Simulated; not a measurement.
**Li6Rh: a trial structure relaxed**

Where does this trial cell of Li6Rh go when cell and atoms are let free?

Computed with an electronic-structure code (DFT PBE, scalar-relativistic, plane waves, PAW, unless a step's input says otherwise).

### 1 The structure to begin with

The structure is cubic, space group Im-3m (No. 229). Conventional cell: a = 5.489 Å, b = 5.489 Å, c = 5.489 Å, α = 90.00°, β = 90.00°, γ = 90.00°. Li (site symmetry 4mm) has 1 Rh at 1.76 Å and 1 Li at 1.97 Å as nearest neighbours. Rh (site symmetry m-3m) has 6 Li at 1.76 Å as nearest neighbours.

Coordinates:

```
Li Rh
1.0
    -2.74474    2.74474    2.74474
     2.74474   -2.74474    2.74474
     2.74474    2.74474   -2.74474
Li Rh
6 1
Direct
  0.00000 0.67959 0.67959
  0.00000 0.32041 0.32041
  0.67959 0.00000 0.67959
  0.32041 0.00000 0.32041
  0.67959 0.67959 0.00000
  0.32041 0.32041 0.00000
  0.00000 0.00000 0.00000
```

The cell is invented: random cell by space group and Wyckoff sites (Im-3m, No. 229). The dimensions are guesses.

### 2 A first look at the guess

Contents of input.yaml:

```yaml
crystal:
  lattice:
    - [-2.74474001, 2.74474001, 2.74474001]
    - [2.74474001, -2.74474001, 2.74474001]
    - [2.74474001, 2.74474001, -2.74474001]
  atoms:
    - { symbol: Li, position: [0.0, 0.67958559, 0.67958559] }
    - { symbol: Li, position: [0.0, 0.32041441, 0.32041441] }
    - { symbol: Li, position: [0.67958559, 0.0, 0.67958559] }
    - { symbol: Li, position: [0.32041441, 0.0, 0.32041441] }
    - { symbol: Li, position: [0.67958559, 0.67958559, 0.0] }
    - { symbol: Li, position: [0.32041441, 0.32041441, 0.0] }
    - { symbol: Rh, position: [0.0, 0.0, 0.0] }
basis:
  ecutwfc: 420
kpoints:
  mp_grid: { grid: [4, 4, 4] }
hamiltonian:
  xc: pbe
scf:
  occupations: { method: gaussian, width: 0.1 }
  lower_state_search: "off"
output:
  forces: true
  stress: true
  eigenvalues: true
```

The run is started by

```
$ dft run input.yaml --threads 1 --pin off --max-ram 2048MiB --backend cpu --events-out ev --progress --plain --runs-dir out
```

The log of the run, cut to the lines that bear on the results:

```text
[...]
SCF converged after 8 iterations
Free energy (F): -7619.500516 eV
[...]
E sigma→0 (E₀):  -7619.492301 eV
Entropy (-TS):   -0.016431 eV (-2.347 meV/atom)
Fermi energy:    6.781328 eV
[...]
--- Forces (eV/Å), atoms counted from 1 ---
  atom   1  Li    -5.02476130    -0.00000000     0.00000000
  atom   2  Li     5.02476130     0.00000000     0.00000000
  atom   3  Li     0.00000000    -5.02476130     0.00000000
  atom   4  Li    -0.00000000     5.02476130    -0.00000000
  atom   5  Li    -0.00000000     0.00000000    -5.02476130
  atom   6  Li    -0.00000000    -0.00000000     5.02476130
  atom   7  Rh    -0.00000000     0.00000000     0.00000000
[...]
--- Stress (GPa, compression-positive) ---
       49.456695       0.000000       0.000000
       -0.000000      49.456695       0.000000
       -0.000000       0.000000      49.456695
  P = ⅓ Tr σ = 49.4567 GPa (494.567 kbar)
--- Band table (eV; the first three rows and the last of 8) ---
  k-point 0: bands = ["-71.2452", "-40.9680", "-40.9680", "-40.9680", "-40.3546", "-40.3226", "-40.3226", "-38.5742", "-38.5742", "-38.5742", "2.2516", "2.8120", "2.8120", "2.8120", "3.9722", "3.9722", "7.8144", "8.3958", "8.3958", "8.3958", "11.3259", "11.3259", "11.3259", "11.6947", "11.6947"]
[...]
```

Run time: 1.7 s. Hardware: 1 thread of Arm Neoverse V1, shared host; peak memory 0.31 GiB.

Read-out: pressure 49.5 GPa, largest force 5.02 eV/Å, gap on this mesh none (metal). A cheap, loose relaxation comes first.

### 3 Coarse relaxation

input.yaml, as its differences from that of step 2:

```diff
@@ -26 +26,6 @@
   eigenvalues: true
+relax:
+  adjacent_minimum: "off"
+  f_tol: 0.04
+  max_steps: 70
+  cell: { stress_tol: 0.4 }
```

The run is started by

```
$ dft run input.yaml --threads 1 --pin off --max-ram 2048MiB --backend cpu --events-out ev --progress --plain --runs-dir out
```

The log of the run:

```text
Warning: RAYON_NUM_THREADS=1 ignored (pool sized by the plan → 1); use --threads N
Engine: dft, aarch64-unknown-linux-gnu
Pseudopotentials: kind: paw
Pseudopotential: Li, paw, valence charge 3, recommended cutoff 420 eV (normal), Li.paw
Pseudopotential: Rh, paw, valence charge 17, recommended cutoff 420 eV (normal), Rh.paw
Functional definition: PBE
  parameter kappa = 0.804
  parameter beta = 0.06672455060314922
  exchange = pbe_x(kappa = kappa, mu = beta*pi^2/3)
  correlation = pbe_c(beta = beta)
Crystal: 7 atoms, lattice volume = 82.711 Å³
Basis set: ecut = 420 eV, 1601 PW (Γ), exchange–correlation on 64×64×64 points (8 copies of the dense FFT grid, shifted against one another)
Bands: 25, of which v1, the nominal top of the filled ones, is band 18 counted from 1 (17 counted from 0)
Symmetry: 48 space group operations
Space group: Im-3m (ITA 229), of the structure as read, at distance tolerance 4.4e-5 Å
k-points: 8 of 64
Non-local potential: Li, projectors of the file, l = 0: 3, l = 1: 2, l = 2: 1
Non-local potential: Rh, projectors of the file, l = 0: 3, l = 1: 2, l = 2: 2, l = 3: 1
PAW form: soft (Blöchl's): semilocal exchange-correlation on the pseudo side does not see the compensation charge
PAW one-centre angular grid: Li, 110 points (default); XC on 64 Gauss nodes
PAW one-centre angular grid: Rh, 590 points (default); XC on 64 Gauss nodes
Initial density: superposition of atomic densities (neutral atoms: chi_scale 0, normalization atom), corrected by the library's trained network
Initial wavefunctions: pseudopotential atomic-orbital guess
Functional: x = pbe(κ = 0.804, μ = 0.2195149727645171), c = pbe(β = 0.06672455060314922)
SCF iter   1: F=—  HF=-7620.064432 eV  |F-HF|=—  |Δ(HF+E_count)|=         —  Δρ=4.02e-2  dr2=2.37e0  ethr=1.77e-3  ⟨swp⟩=6.1  Hψ=919  notcnv=0  defer=1
preconditioner: auto → Resta (q_TF=auto, 2.364 Å⁻¹)  ε∞=5.6  [insulator: Δε(μ)=0.124 eV  Ē_g=7.339 eV  σ=0.100 eV  W_gap=0.57  n_scr=18 (ndim 8)  ℏωp=15.8 eV  f_vac=0.000  D(μ)=2.80/eV (n_scr^D=18)  ε∞_Penn≈5.6]
SCF iter   2: F=—  HF=-7619.539231 eV  |F-HF|=—  |Δ(HF+E_count)|=   5.25e-1  Δρ=1.47e-2  dr2=8.38e-2  ethr=1.77e-3  ⟨swp⟩=2.5  Hψ=396  notcnv=0  defer=15
preconditioner: auto → Kerker (q_TF=auto, 2.364 Å⁻¹)  [metal: Δε(μ)=0.105 eV  Ē_g=6.607 eV  σ=0.100 eV  W_gap=0.44  n_scr=18 (ndim 8)  ℏωp=15.8 eV  f_vac=0.000  D(μ)=3.12/eV (n_scr^D=18)]
SCF iter   3: F=—  HF=-7619.512445 eV  |F-HF|=—  |Δ(HF+E_count)|=   2.68e-2  Δρ=6.16e-3  dr2=2.40e-2  ethr=2.39e-4  ⟨swp⟩=2.6  Hψ=369  notcnv=0  defer=14
SCF iter   4: F=—  HF=-7619.500606 eV  |F-HF|=—  |Δ(HF+E_count)|=   1.18e-2  Δρ=8.01e-4  dr2=4.07e-4  ethr=6.86e-5  ⟨swp⟩=2.4  Hψ=278  notcnv=0  defer=14
SCF iter   5: F=—  HF=-7619.500532 eV  |F-HF|=—  |Δ(HF+E_count)|=   7.35e-5  Δρ=2.27e-4  dr2=1.10e-4  ethr=1.16e-6  ⟨swp⟩=2.4  Hψ=295  notcnv=0  defer=14
SCF iter   6: F=—  HF=-7619.500513 eV  |F-HF|=—  |Δ(HF+E_count)|=   1.96e-5  Δρ=4.25e-5  dr2=2.53e-6  ethr=3.14e-7  ⟨swp⟩=2.2  Hψ=241  notcnv=0  defer=14
SCF iter   7: F=—  HF=-7619.500516 eV  |F-HF|=—  |Δ(HF+E_count)|=   3.60e-6  Δρ=1.15e-5  dr2=1.40e-7  ethr=7.22e-9  ⟨swp⟩=2.0  Hψ=242  notcnv=0  defer=14
SCF iter   8: F=-7619.500516 eV  HF=-7619.500516 eV  |F-HF|=3.76e-9  |Δ(HF+E_count)|=   1.80e-8  Δρ=2.85e-6  dr2=6.82e-9  ethr=2.86e-10  ⟨swp⟩=8.2  Hψ=821  notcnv=0
SCF 1 converged in 8 iterations: F = -7619.500516 eV  dr2 = 6.82e-9
relax step   1: F+E_penalty+E_count = -7619.50051627 eV  Δ(F+E_penalty+E_count) = +0.000e0 eV  max|allowed force component| = 5.025e0 eV/Å  Δτ_max = 0.0000 Å  P = +49.457 GPa  Ω = 82.711 Å³  (8 SCF iters, dr2 threshold 1.00e-7 eV, accepted)
Crystal: 7 atoms, lattice volume = 95.625 Å³
Basis set: ecut = 420 eV, 1865 PW (Γ), exchange–correlation on 64×64×64 points (8 copies of the dense FFT grid, shifted against one another)
Initial density: handed on by an earlier stage of this run
Initial wavefunctions: those handed on with the density
iter 1 solved again at ethr=1.17e-3 eV; its pass at ethr=3.10e-3 eV (dr2=4.10e-1 eV) is discarded
SCF iter   1: F=—  HF=-7623.105362 eV  |F-HF|=—  |Δ(HF+E_count)|=         —  Δρ=1.56e-2  dr2=3.99e-1  ethr=1.17e-3  ⟨swp⟩=1.0  Hψ=1119  notcnv=0
preconditioner: auto → Resta (q_TF=auto, 2.307 Å⁻¹)  ε∞=7.9  [insulator: Δε(μ)=0.142 eV  Ē_g=5.585 eV  σ=0.100 eV  W_gap=0.52  n_scr=18 (ndim 8)  ℏωp=14.7 eV  f_vac=0.000  D(μ)=3.39/eV (n_scr^D=18)  ε∞_Penn≈7.9]
SCF iter   2: F=—  HF=-7623.040655 eV  |F-HF|=—  |Δ(HF+E_count)|=   6.47e-2  Δρ=6.68e-3  dr2=2.95e-2  ethr=1.14e-3  ⟨swp⟩=2.0  Hψ=311  notcnv=0
preconditioner: auto → Kerker (q_TF=auto, 2.307 Å⁻¹)  [metal: Δε(μ)=0.124 eV  Ē_g=5.876 eV  σ=0.100 eV  W_gap=0.49  n_scr=18 (ndim 8)  ℏωp=14.7 eV  f_vac=0.000  D(μ)=3.16/eV (n_scr^D=18)]
SCF iter   3: F=—  HF=-7623.034675 eV  |F-HF|=—  |Δ(HF+E_count)|=   5.98e-3  Δρ=2.51e-3  dr2=3.54e-3  ethr=8.44e-5  ⟨swp⟩=2.2  Hψ=312  notcnv=0
SCF iter   4: F=—  HF=-7623.033484 eV  |F-HF|=—  |Δ(HF+E_count)|=   1.19e-3  Δρ=3.95e-4  dr2=2.73e-4  ethr=1.01e-5  ⟨swp⟩=2.6  Hψ=322  notcnv=0
SCF iter   5: F=—  HF=-7623.033443 eV  |F-HF|=—  |Δ(HF+E_count)|=   4.08e-5  Δρ=1.80e-4  dr2=4.90e-5  ethr=7.81e-7  ⟨swp⟩=2.1  Hψ=242  notcnv=0
SCF iter   6: F=—  HF=-7623.033435 eV  |F-HF|=—  |Δ(HF+E_count)|=   8.44e-6  Δρ=2.24e-5  dr2=7.88e-7  ethr=1.40e-7  ⟨swp⟩=2.0  Hψ=226  notcnv=0
SCF iter   7: F=-7623.033435 eV  HF=-7623.033435 eV  |F-HF|=1.87e-8  |Δ(HF+E_count)|=   4.12e-8  Δρ=5.46e-6  dr2=3.00e-8  ethr=2.00e-9  ⟨swp⟩=7.1  Hψ=866  notcnv=0
SCF 2 converged in 7 iterations: F = -7623.033435 eV  dr2 = 3.00e-8
relax step   2: F+E_penalty+E_count = -7623.03343466 eV  Δ(F+E_penalty+E_count) = -3.533e0 eV  max|allowed force component| = 3.071e0 eV/Å  Δτ_max = 0.0158 Å  P = +30.297 GPa  Ω = 95.625 Å³  energy of the carried Pulay correction = -3.164e-3 eV  (7 SCF iters, dr2 threshold 7.00e-7 eV, accepted)
Crystal: 7 atoms, lattice volume = 109.780 Å³
Basis set: ecut = 420 eV, 2123 PW (Γ), exchange–correlation on 64×64×64 points (8 copies of the dense FFT grid, shifted against one another)
SCF iter   1: F=—  HF=-7625.781617 eV  |F-HF|=—  |Δ(HF+E_count)|=         —  Δρ=2.22e-2  dr2=1.15e0  ethr=3.10e-3  ⟨swp⟩=6.9  Hψ=999  notcnv=0
preconditioner: auto → Kerker (q_TF=auto, 2.255 Å⁻¹)  [metal: Δε(μ)=0.017 eV  Ē_g=4.756 eV  σ=0.100 eV  W_gap=0.09  n_scr=18 (ndim 8)  ℏωp=13.7 eV  f_vac=0.000  D(μ)=8.49/eV (n_scr^D=86)]
SCF iter   2: F=—  HF=-7625.679539 eV  |F-HF|=—  |Δ(HF+E_count)|=   1.02e-1  Δρ=1.17e-2  dr2=3.82e-1  ethr=3.10e-3  ⟨swp⟩=1.0  Hψ=264  notcnv=0  defer=1
SCF iter   3: F=—  HF=-7625.623636 eV  |F-HF|=—  |Δ(HF+E_count)|=   5.59e-2  Δρ=2.19e-3  dr2=1.67e-2  ethr=1.09e-3  ⟨swp⟩=2.1  Hψ=253  notcnv=0  defer=4
SCF iter   4: F=—  HF=-7625.622083 eV  |F-HF|=—  |Δ(HF+E_count)|=   1.55e-3  Δρ=4.18e-4  dr2=2.19e-4  ethr=4.76e-5  ⟨swp⟩=1.2  Hψ=273  notcnv=0  defer=12
SCF iter   5: F=—  HF=-7625.622082 eV  |F-HF|=—  |Δ(HF+E_count)|=   1.14e-6  Δρ=7.53e-5  dr2=6.92e-6  ethr=6.27e-7  ⟨swp⟩=2.0  Hψ=245  notcnv=0  defer=12
SCF iter   6: F=—  HF=-7625.622082 eV  |F-HF|=—  |Δ(HF+E_count)|=   1.16e-7  Δρ=2.16e-5  dr2=1.06e-6  ethr=2.00e-9  ⟨swp⟩=9.1  Hψ=1031  notcnv=0
SCF iter   7: F=-7625.622082 eV  HF=-7625.622082 eV  |F-HF|=1.11e-9  |Δ(HF+E_count)|=   1.37e-7  Δρ=6.08e-6  dr2=5.78e-8  ethr=2.00e-9  ⟨swp⟩=4.5  Hψ=629  notcnv=0
SCF 3 converged in 7 iterations: F = -7625.622082 eV  dr2 = 5.78e-8
relax step   3: F+E_penalty+E_count = -7625.62208193 eV  Δ(F+E_penalty+E_count) = -2.589e0 eV  max|allowed force component| = 1.035e0 eV/Å  Δτ_max = 0.0475 Å  P = +15.998 GPa  Ω = 109.780 Å³  energy of the carried Pulay correction = -6.150e-3 eV  (7 SCF iters, dr2 threshold 7.00e-7 eV, accepted)
[... from here on, the SCF cycles and remarks between the steps are left out ...]
relax step   4: F+E_penalty+E_count = -7626.81010216 eV  Δ(F+E_penalty+E_count) = -1.188e0 eV  max|allowed force component| = 1.604e-1 eV/Å  Δτ_max = 0.0130 Å  P = +8.215 GPa  Ω = 125.199 Å³  energy of the carried Pulay correction = -8.949e-3 eV  (6 SCF iters, dr2 threshold 7.00e-7 eV, accepted)
relax step   5: F+E_penalty+E_count = -7627.33601124 eV  Δ(F+E_penalty+E_count) = -5.259e-1 eV  max|allowed force component| = 3.522e-1 eV/Å  Δτ_max = 0.0476 Å  P = +3.348 GPa  Ω = 142.278 Å³  energy of the carried Pulay correction = -1.162e-2 eV  (7 SCF iters, dr2 threshold 7.00e-7 eV, accepted)
relax step   6: F+E_penalty+E_count = -7627.43127186 eV  Δ(F+E_penalty+E_count) = -9.526e-2 eV  max|allowed force component| = 1.011e-1 eV/Å  Δτ_max = 0.0006 Å  P = -0.212 GPa  Ω = 152.135 Å³  energy of the carried Pulay correction = -1.299e-2 eV  (6 SCF iters, dr2 threshold 7.00e-7 eV, accepted)
relax step   7: F+E_penalty+E_count = -7627.43613677 eV  Δ(F+E_penalty+E_count) = -4.865e-3 eV  max|allowed force component| = 2.054e-2 eV/Å  Δτ_max = 0.0088 Å  P = +0.037 GPa  Ω = 150.793 Å³  energy of the carried Pulay correction = -1.281e-2 eV  (6 SCF iters, dr2 threshold 6.39e-7 eV, accepted)
relax step   8: F+E_penalty+E_count = -7627.87262961 eV  Δ(F+E_penalty+E_count) = -4.365e-1 eV  max|allowed force component| = 2.306e-2 eV/Å  Δτ_max = 0.0000 Å  P = +4.045 GPa  Ω = 150.793 Å³  stress off target by 4.04e0 GPa  SCF on the basis re-selected at this cell (its energy is not comparable with the rows above)  (7 SCF iters)
relax step   9: F+E_penalty+E_count = -7628.21258178 eV  Δ(F+E_penalty+E_count) = -3.400e-1 eV  max|allowed force component| = 8.099e-3 eV/Å  Δτ_max = 0.0301 Å  P = +1.855 GPa  Ω = 170.076 Å³  energy of the carried Pulay correction = -1.821e-3 eV  (6 SCF iters, dr2 threshold 7.00e-7 eV, accepted)
relax step  10: F+E_penalty+E_count = -7628.34172824 eV  Δ(F+E_penalty+E_count) = -1.291e-1 eV  max|allowed force component| = 8.211e-2 eV/Å  Δτ_max = 0.0412 Å  P = +0.497 GPa  Ω = 190.937 Å³  energy of the carried Pulay correction = -4.142e-3 eV  (7 SCF iters, dr2 threshold 7.00e-7 eV, accepted)
relax step  11: F+E_penalty+E_count = -7628.35002238 eV  Δ(F+E_penalty+E_count) = -8.294e-3 eV  max|allowed force component| = 1.777e-2 eV/Å  Δτ_max = 0.0011 Å  P = +0.071 GPa  Ω = 196.211 Å³  energy of the carried Pulay correction = -4.663e-3 eV  (6 SCF iters, dr2 threshold 6.18e-7 eV, accepted)
Basis set: ecut = 420 eV, 3805 PW (Γ), exchange–correlation on 90×90×90 points (8 copies of the dense FFT grid, shifted against one another)
iter 1 solved again at ethr=2.95e-6 eV; its pass at ethr=3.10e-3 eV (dr2=1.03e-3 eV) is discarded
SCF iter   1: F=—  HF=-7628.325203 eV  |F-HF|=—  |Δ(HF+E_count)|=         —  Δρ=1.20e-3  dr2=4.01e-4  ethr=2.95e-6  ⟨swp⟩=2.4  Hψ=1237  notcnv=0
preconditioner: auto → Kerker (q_TF=auto, 2.047 Å⁻¹)  [metal: Δε(μ)=0.061 eV  Ē_g=3.467 eV  σ=0.100 eV  W_gap=0.33  n_scr=18 (ndim 8)  ℏωp=10.3 eV  f_vac=0.000  D(μ)=5.70/eV (n_scr^D=42)]
SCF iter   2: F=—  HF=-7628.349882 eV  |F-HF|=—  |Δ(HF+E_count)|=   2.47e-2  Δρ=5.90e-4  dr2=3.31e-5  ethr=1.15e-6  ⟨swp⟩=2.0  Hψ=258  notcnv=0
SCF iter   3: F=—  HF=-7628.355768 eV  |F-HF|=—  |Δ(HF+E_count)|=   5.89e-3  Δρ=2.81e-4  dr2=2.23e-5  ethr=9.45e-8  ⟨swp⟩=2.1  Hψ=275  notcnv=0
SCF iter   4: F=—  HF=-7628.357340 eV  |F-HF|=—  |Δ(HF+E_count)|=   1.57e-3  Δρ=1.43e-5  dr2=1.27e-6  ethr=6.37e-8  ⟨swp⟩=2.1  Hψ=279  notcnv=0
SCF iter   5: F=—  HF=-7628.357403 eV  |F-HF|=—  |Δ(HF+E_count)|=   6.30e-5  Δρ=6.13e-6  dr2=2.35e-7  ethr=3.62e-9  ⟨swp⟩=1.0  Hψ=200  notcnv=0
SCF iter   6: F=—  HF=-7628.357403 eV  |F-HF|=—  |Δ(HF+E_count)|=   1.78e-7  Δρ=1.39e-6  dr2=7.44e-9  ethr=6.72e-10  ⟨swp⟩=1.2  Hψ=204  notcnv=0
SCF iter   7: F=-7628.357403 eV  HF=-7628.357403 eV  |F-HF|=1.53e-10  |Δ(HF+E_count)|=  8.38e-10  Δρ=4.12e-7  dr2=6.31e-10  ethr=1.28e-11  ⟨swp⟩=4.0  Hψ=561  notcnv=0
SCF 12 converged in 7 iterations: F = -7628.357403 eV  dr2 = 6.31e-10
relax step  12: F+E_penalty+E_count = -7628.35740329 eV  Δ(F+E_penalty+E_count) = -7.381e-3 eV  max|allowed force component| = 1.725e-2 eV/Å  Δτ_max = 0.0000 Å  P = +0.153 GPa  Ω = 196.211 Å³  stress off target by 1.53e-1 GPa  SCF on the basis re-selected at this cell (its energy is not comparable with the rows above)  (7 SCF iters)
basis re-selected at this cell: Δ(F+E_penalty+E_count) = -7.381e-3 eV, ΔP = +0.082 GPa vs the last step (what re-selecting the basis moved, of the pressure what is left beyond the Pulay correction that the steps carried, after the strain that the cell walked since its last selection, with what the two solves' SCF thresholds leave and, on support functions, any second-order correction that the steps lacked; it is no measure of the basis error at this ecutwfc). The dense FFT grid was sized anew with the basis: this SCF ran on 45×45×45 points, the steps before it on 40×40×40, so part of this shift can come from that change (see relax.cell in the input reference). This SCF's stress stands 1.53e-1 GPa from its target on what of the cell is left free (relax.cell.stress_tol is 4.00e-1 GPa) and its largest allowed force component is 1.73e-2 eV/Å (relax.f_tol is 4.00e-2 eV/Å): within both
SCF converged after 7 iterations
Free energy (F): -7628.357403 eV
Harris-Foulkes:  -7628.357403 eV  (|F-HF|=1.53e-10)
Internal energy: -7628.328892 eV  (E = F + TS)
E sigma→0 (E₀):  -7628.343148 eV
Entropy (-TS):   -0.028511 eV (-4.073 meV/atom)
Fermi energy:    0.978306 eV
--- Per-component energies (eV) ---
  E_band       = -960.321061
  E_kinetic    = 705.783401
  E_local      = -5045.455279  (includes V_loc(G=0)·N_el)
  E_nonlocal   = 162.359284
  E_hartree    = 1961.965062
  E_xc         = -280.845541
  E_vxc        = -354.199162  (∫ρ·V_xc dr)
  E_paw        = -3716.370095  (= ΣΔE_a)
  E_vpaw       = -352.739506  (= ΣTr[D̂ρ^β])
  E_aug_tail   = 0.001069  (compensation charges beyond the density's cutoff)
  E_ewald      = -1415.766793
  E_smearing   = -0.028511  (= −TS)
  E_closure    = 0.000000  (closes the sum)
  Σ components = -7628.357403   (vs F -7628.357403, Δ=0.00e0)
--- Forces (eV/Å), atoms counted from 1 ---
  atom   1  Li    -0.01725442    -0.00000000     0.00000000
  atom   2  Li     0.01725442     0.00000000    -0.00000000
  atom   3  Li     0.00000000    -0.01725442    -0.00000000
  atom   4  Li    -0.00000000     0.01725442    -0.00000000
  atom   5  Li     0.00000000     0.00000000    -0.01725442
  atom   6  Li    -0.00000000     0.00000000     0.01725442
  atom   7  Rh    -0.00000000     0.00000000    -0.00000000
  max |Σ_I F_I| component: 1.73e-17 eV/Å
--- Stress (GPa, compression-positive) ---
        0.153255       0.000000       0.000000
        0.000000       0.153255      -0.000000
        0.000000       0.000000       0.153255
  P = ⅓ Tr σ = 0.1533 GPa (1.533 kbar)
--- Band table (eV; the first three rows and the last of 8) ---
  k-point 0: bands = ["-75.4568", "-45.6167", "-45.6128", "-45.6128", "-45.6123", "-45.6123", "-45.6123", "-43.4381", "-43.4381", "-43.4381", "-1.8136", "-0.0851", "-0.0851", "-0.0851", "-0.0014", "-0.0014", "1.1123", "3.0524", "3.0524", "3.0524", "3.2112", "3.2112", "3.2112", "3.3404", "3.3404"]
  k-point 1: bands = ["-75.4568", "-45.6206", "-45.6198", "-45.6143", "-45.6123", "-45.6068", "-45.6052", "-43.4382", "-43.4382", "-43.4381", "-1.5417", "-0.1566", "-0.1325", "-0.0071", "-0.0051", "-0.0049", "0.6359", "1.8224", "2.5251", "2.5620", "2.8004", "3.1772", "3.3064", "4.2231", "4.5975"]
  k-point 2: bands = ["-75.4568", "-45.6230", "-45.6228", "-45.6144", "-45.6123", "-45.6043", "-45.6022", "-43.4382", "-43.4382", "-43.4381", "-1.0129", "-0.3282", "-0.2247", "-0.0442", "-0.0083", "0.0064", "0.0852", "1.4402", "2.1124", "2.3533", "2.6634", "3.3349", "3.4352", "5.2304", "5.3687"]
  k-point 7: bands = ["-75.4568", "-45.6162", "-45.6130", "-45.6130", "-45.6123", "-45.6123", "-45.6123", "-43.4381", "-43.4381", "-43.4381", "-0.3496", "-0.0494", "-0.0494", "0.0627", "0.0627", "0.0627", "0.6853", "0.6853", "0.6853", "0.9956", "0.9956", "4.3781", "6.0588", "6.0588", "6.0588"]
--- Relaxed structure (10 steps of the walk, 10 accepted, 2 SCFs on fresh bases) ---
  F+E_penalty+E_count = -7628.35740329 eV   max|allowed force component| = 1.725e-2 eV/Å   (the final SCF, on the basis selected at the relaxed cell)
  cell:  # Å, volume = 196.2114 Å³
    - [-3.6606206154119216, 3.6606206154119216, 3.6606206154119216]
    - [3.6606206154119216, -3.6606206154119216, 3.6606206154119216]
    - [3.6606206154119216, 3.6606206154119216, -3.6606206154119216]
  atoms:
    - { symbol: Li, position: [-3.526882875893638e-19, 0.6858171957870295, 0.6858171957870295] }
    - { symbol: Li, position: [-3.5268828758936476e-19, 0.3141828042129705, 0.3141828042129705] }
    - { symbol: Li, position: [0.6858171957870295, 1.5236134023860557e-19, 0.6858171957870295] }
    - { symbol: Li, position: [0.3141828042129705, 1.523613402386059e-19, 0.3141828042129705] }
    - { symbol: Li, position: [0.6858171957870295, 0.6858171957870295, 2.454710481621973e-19] }
    - { symbol: Li, position: [0.3141828042129705, 0.3141828042129705, 2.454710481621973e-19] }
    - { symbol: Rh, position: [-3.526882875893639e-19, 1.5236134023860678e-19, 2.4547104816219895e-19] }
```

Wall time 23 s (1 thread of Arm Neoverse V1, shared host); peak memory 0.41 GiB.

The steps of the relaxation:

| step | E - E(step 1) (eV/cell) | largest force component (eV/Å) | pressure (GPa) | volume (Å³) |
| --- | --- | --- | --- | --- |
| 1 | 0.0000 | 5.0248 | 49.46 | 82.71 |
| 2 | -3.5329 | 3.0712 | 30.30 | 95.62 |
| 3 | -6.1216 | 1.0349 | 16.00 | 109.78 |
| 4 | -7.3096 | 0.1604 | 8.22 | 125.20 |
| 5 | -7.8355 | 0.3522 | 3.35 | 142.28 |
| 6 | -7.9308 | 0.1011 | -0.21 | 152.14 |
| 7 | -7.9356 | 0.0205 | 0.04 | 150.79 |
| 8 | -8.3721 | 0.0231 | 4.04 | 150.79 |
| 9 | -8.7121 | 0.0081 | 1.86 | 170.08 |
| 10 | -8.8412 | 0.0821 | 0.50 | 190.94 |
| 11 | -8.8495 | 0.0178 | 0.07 | 196.21 |
| 12 | -8.8569 | 0.0173 | 0.15 | 196.21 |

Step 1 is the start. Steps 8, 12 each repeat the geometry before them on a plane-wave basis chosen anew, so the energy can jump there without any move.

Lengths and angles in the start's conventional setting:

|  | before | after | change |
| --- | --- | --- | --- |
| a (Å) | 5.489 | 7.321 | +33.4 % |
| b (Å) | 5.489 | 7.321 | +33.4 % |
| c (Å) | 5.489 | 7.321 | +33.4 % |
| volume (Å³/atom) | 11.82 | 28.03 | +137.2 % |
| shortest distance (Å) | 1.759 | 2.300 | +30.8 % |
| space group (0.01 Å) | Im-3m | Im-3m | same |

The run keeps the 48 symmetry operations of the start, so it could not have lowered the symmetry.

[end of part 1 of 2]
